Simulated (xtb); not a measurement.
# doublet [CH7ClSeSi2]+: levels of theory compared

Aim: a comparison of 3 runs (GFN2-xTB, GFN0-xTB, GFN1-xTB) of doublet [CH7ClSeSi2]+. 

The results are computed with xtb 6.7.1.

15 further runs of the same task are left out: 15 set aside as unsound or not needed.

## Step 1: The structure to begin with

[CH7ClSeSi2]+: 12 atoms, total charge +1, spin state doublet. As SMILES of the parent species, `C[SiH](Cl)[Se][SiH3]`. Geometry: a GFN2-xTB relaxation, a rough one for these elements and not checked as a minimum. This is one conformer, not always the lowest. That shape belongs to the parent species and isn't relaxed for this state.

Bond lengths: C1–Si2 1.900 Å, Si2–Cl3 2.021 Å, Si2–Se4 2.301 Å, Se4–Si5 2.289 Å, C1–H6 1.088 Å, C1–H7 1.086 Å, C1–H8 1.086 Å, Si2–H9 1.457 Å, Si5–H10 1.455 Å, Si5–H11 1.462 Å, Si5–H12 1.458 Å. Some angles: C1–Si2–Cl3 108.9°, C1–Si2–Se4 110.3°, Cl3–Si2–Se4 110.6°, Si2–Se4–Si5 102.5°, C1–Si2–H9 113.8°, Cl3–Si2–H9 109.5°, Se4–Si2–H9 103.6°, Si2–C1–H6 111.2°, Si2–C1–H7 110.9°, Si2–C1–H8 110.7°.

## Step 2: Energy and forces at GFN2-xTB (run 1)

Input file in.coord:

```
$coord angs
    -1.5215800    -0.7146500     0.7621400  C
    -0.0894700     0.3378600     1.4333700  Si
     1.4191800    -0.8861600     1.9897600  Cl
     0.6266300     1.8267200    -0.1687000  Se
     1.2791700     0.4440800    -1.8716500  Si
    -1.1866900    -1.3720400    -0.0368500  H
    -1.9472900    -1.3341700     1.5453100  H
    -2.3110500    -0.0826600     0.3668700  H
    -0.4625700     1.1914400     2.5534900  H
     1.9214300     1.3368800    -2.8236200  H
     0.0840100    -0.1901100    -2.4246100  H
     2.1882300    -0.5571900    -1.3255100  H
$end
```

Command:

```
$ xtb --chrg 1 -u 1 --grad -- in.coord > in.out
```

The log of the run:

```text
* xtb version 6.7.1
[...]
          :  # basis functions                  51          :
[...]
          :  # electrons                        31          :
[...]
          :  Hamiltonian                  GFN2-xTB          :
[...]
          :  net charge                          1          :
          :  unpaired electrons                  1          :
[...]
   *** convergence criteria satisfied after 18 iterations ***
[...]
         ::                     SUMMARY                     ::
         :::::::::::::::::::::::::::::::::::::::::::::::::::::
         :: total energy             -16.515938091837 Eh    ::
         :: gradient norm              0.043072843678 Eh/a0 ::
         :: HOMO-LUMO gap              4.986396226206 eV    ::
         ::.................................................::
         :: SCC energy               -16.634762923320 Eh    ::
         :: -> isotropic ES            0.116928515627 Eh    ::
         :: -> anisotropic ES         -0.008846666689 Eh    ::
         :: -> anisotropic XC         -0.001766322385 Eh    ::
         :: -> dispersion             -0.009624823740 Eh    ::
         :: repulsion energy           0.118824831482 Eh    ::
         :: add. restraining           0.000000000000 Eh    ::
         :: total charge               1.000000000000 e     ::
         :::::::::::::::::::::::::::::::::::::::::::::::::::::
[...]
        16        1.0374           -0.5720571             -15.5665 (HOMO)
        17                         -0.3888104             -10.5801 (LUMO)
[...]
     #   Z          covCN         q      C6AA      α(0)
     1   6          3.650    -0.209    25.016     7.185
     2  14          3.470     0.513   101.580    19.578
     3  17          0.806    -0.119   102.765    15.508
     4  34          1.744     0.028   234.632    26.693
     5  14          3.632     0.486    98.046    18.994
     6   1          0.925     0.098     1.801     2.099
     7   1          0.925     0.104     1.749     2.068
     8   1          0.925     0.093     1.854     2.130
     9   1          0.920     0.022     2.710     2.575
    10   1          0.921    -0.003     3.111     2.759
    11   1          0.919    -0.002     3.087     2.748
    12   1          0.920    -0.010     3.231     2.811
[...]
     #   Z sym  total        # sym  WBO       # sym  WBO       # sym  WBO
 ---------------------------------------------------------------------------
     1   6      3.968 --     8      0.967     7      0.963     6      0.954
                             2      0.894     4      0.111
     2  14      3.849 --     3      1.215     1      0.894     9      0.849
                             4      0.792
     3  17      1.367 --     2      1.215
     4  34      2.064 --     5      0.834     2      0.792     1      0.111
     5  14      3.489 --    10      0.887    12      0.870    11      0.854
                             4      0.834
     6   1      0.990 --     1      0.954
     7   1      0.988 --     1      0.963
     8   1      0.991 --     1      0.967
     9   1      0.999 --     2      0.849
    10   1      0.999 --     5      0.887
[...]
molecular dipole:
                 x           y           z       tot (Debye)
 q only:        0.324       0.834      -0.575
   full:        0.622       0.627      -0.228       2.318
molecular quadrupole (traceless):
[...]
          | TOTAL ENERGY              -16.515938091837 Eh   |
          | GRADIENT NORM               0.043072843678 Eh/α |
          | HOMO-LUMO GAP               4.986396226206 eV   |
           -------------------------------------------------
[...]
```

Standard error:

```text
normal termination of xtb
```

Wall time 0.034 s (1 thread of Arm Neoverse V1, shared host).

## Step 3: Energy and forces at GFN0-xTB (run 2)

Input file coord:

```
$coord angs
    -1.5215800    -0.7146500     0.7621400  C
    -0.0894700     0.3378600     1.4333700  Si
     1.4191800    -0.8861600     1.9897600  Cl
     0.6266300     1.8267200    -0.1687000  Se
     1.2791700     0.4440800    -1.8716500  Si
    -1.1866900    -1.3720400    -0.0368500  H
    -1.9472900    -1.3341700     1.5453100  H
    -2.3110500    -0.0826600     0.3668700  H
    -0.4625700     1.1914400     2.5534900  H
     1.9214300     1.3368800    -2.8236200  H
     0.0840100    -0.1901100    -2.4246100  H
     2.1882300    -0.5571900    -1.3255100  H
$end
```

Command:

```
$ xtb coord -c 1 --uhf 1 --json --gfn 0 --grad > xtb.out 2> xtb.err
```

The log of the run, shortened:

```text
* xtb version 6.7.1
[...]
          :  # basis functions                  58          :
[...]
          :  # electrons                        31          :
[...]
 Zeroth order Hamiltonian       ...        0 min,  0.001 sec ( 12.295%)
[...]
         ::                     SUMMARY                     ::
         :::::::::::::::::::::::::::::::::::::::::::::::::::::
         :: total energy             -15.548898187118 Eh    ::
         :: gradient norm              0.028046694842 Eh/a0 ::
         :: HOMO-LUMO gap              4.427360472227 eV    ::
         ::.................................................::
         :: H0 energy                -16.936372634261 Eh    ::
         :: repulsion energy           0.144298709064 Eh    ::
         :: electrostat energy         1.246926327236 Eh    ::
         :: -> Gsolv                   0.000000000000 Eh    ::
         ::    -> Gsasa                0.000000000000 Eh    ::
         ::    -> Gshift               0.000000000000 Eh    ::
         :: dispersion energy         -0.003750589156 Eh    ::
         :: short-range corr.          0.000000000000 Eh    ::
         :: add. restraining           0.000000000000 Eh    ::
         :: total charge               1.000000000000 e     ::
         :::::::::::::::::::::::::::::::::::::::::::::::::::::
[...]
        16        1.0068           -0.4158805             -11.3167 (HOMO)
        17                         -0.2531780              -6.8893 (LUMO)
[...]
          | TOTAL ENERGY              -15.548898187118 Eh   |
          | GRADIENT NORM               0.028046694842 Eh/α |
          | HOMO-LUMO GAP               4.427360472227 eV   |
           -------------------------------------------------
[...]
```

Standard error:

```text
normal termination of xtb
```

Wall time 0.026 s (1 thread of Arm Neoverse V1, shared host).

## Step 4: Energy and gradient at GFN1-xTB (run 3)

Input file .CHRG:

```
1
```

Input file .UHF:

```
1
```

coord is that of step 3.

Command:

```
$ xtb --gfn 1 --grad --json -- coord > coord.out
```

The log of the run:

```text
* xtb version 6.7.1
[...]
          :  # basis functions                  58          :
[...]
          :  # electrons                        31          :
[...]
          :  Hamiltonian                  GFN1-xTB          :
[...]
          :  net charge                          1          :
          :  unpaired electrons                  1          :
[...]
   *** convergence criteria satisfied after 18 iterations ***
[...]
         ::                     SUMMARY                     ::
         :::::::::::::::::::::::::::::::::::::::::::::::::::::
         :: total energy             -16.845729735195 Eh    ::
         :: gradient norm              0.033344788845 Eh/a0 ::
         :: HOMO-LUMO gap              6.042198365391 eV    ::
         ::.................................................::
         :: SCC energy               -16.964991672607 Eh    ::
         :: -> electrostatic           0.086485773694 Eh    ::
         :: repulsion energy           0.125417638550 Eh    ::
         :: dispersion energy         -0.006155701138 Eh    ::
         :: halogen bond corr.         0.000000000000 Eh    ::
         :: add. restraining           0.000000000000 Eh    ::
         :: total charge               1.000000000000 e     ::
         :::::::::::::::::::::::::::::::::::::::::::::::::::::
[...]
        16        1.1280           -0.6039200             -16.4335 (HOMO)
        17                         -0.3818733             -10.3913 (LUMO)
[...]
     #   Z sym  total        # sym  WBO       # sym  WBO       # sym  WBO
 ---------------------------------------------------------------------------
     1   6      3.890 --     8      0.938     6      0.928     7      0.918
                             2      0.917     4      0.114
     2  14      4.562 --     3      1.512     4      0.971     1      0.917
                             9      0.879     5      0.112
     3  17      1.637 --     2      1.512
     4  34      2.314 --     5      1.047     2      0.971     1      0.114
     5  14      3.901 --     4      1.047    10      0.915    12      0.902
                            11      0.871     2      0.112
     6   1      0.994 --     1      0.928
     7   1      0.986 --     1      0.918
     8   1      0.990 --     1      0.938
     9   1      0.984 --     2      0.879
    10   1      0.988 --     5      0.915
[...]
          | TOTAL ENERGY              -16.845729735195 Eh   |
          | GRADIENT NORM               0.033344788845 Eh/α |
          | HOMO-LUMO GAP               6.042198365391 eV   |
           -------------------------------------------------
[...]
```

Standard error:

```text
normal termination of xtb
```

Wall time 0.038 s (1 thread of Arm Neoverse V1, shared host).

## Step 5: Overview of the runs

```csv
run,level,energy (Eh),HOMO energy (eV),LUMO energy (eV),dispersion energy (kJ/mol),wall time
1,GFN2-xTB,-16.515938,-15.57,-10.58,-25.27,0.034 s
2,GFN0-xTB,-15.548898,-11.32,-6.89,-9.85,0.026 s
3,GFN1-xTB,-16.845730,-16.43,-10.39,-16.16,0.038 s
```

## Step 6: Results

| quantity | value |
| --- | --- |
| run 3: total energy | -16.84573 Eh |
| run 3: HOMO energy (partly filled) | -16.43 eV |
| run 3: LUMO energy | -10.39 eV |
| run 3: dispersion energy | -16.16 kJ/mol |
| run 3: largest force on an atom | 1.312 eV/Å |

Force-field and semi-empirical energies have zeros of their own, so their totals don't compare. All runs together took 0.098 s, the longest 0.038 s.
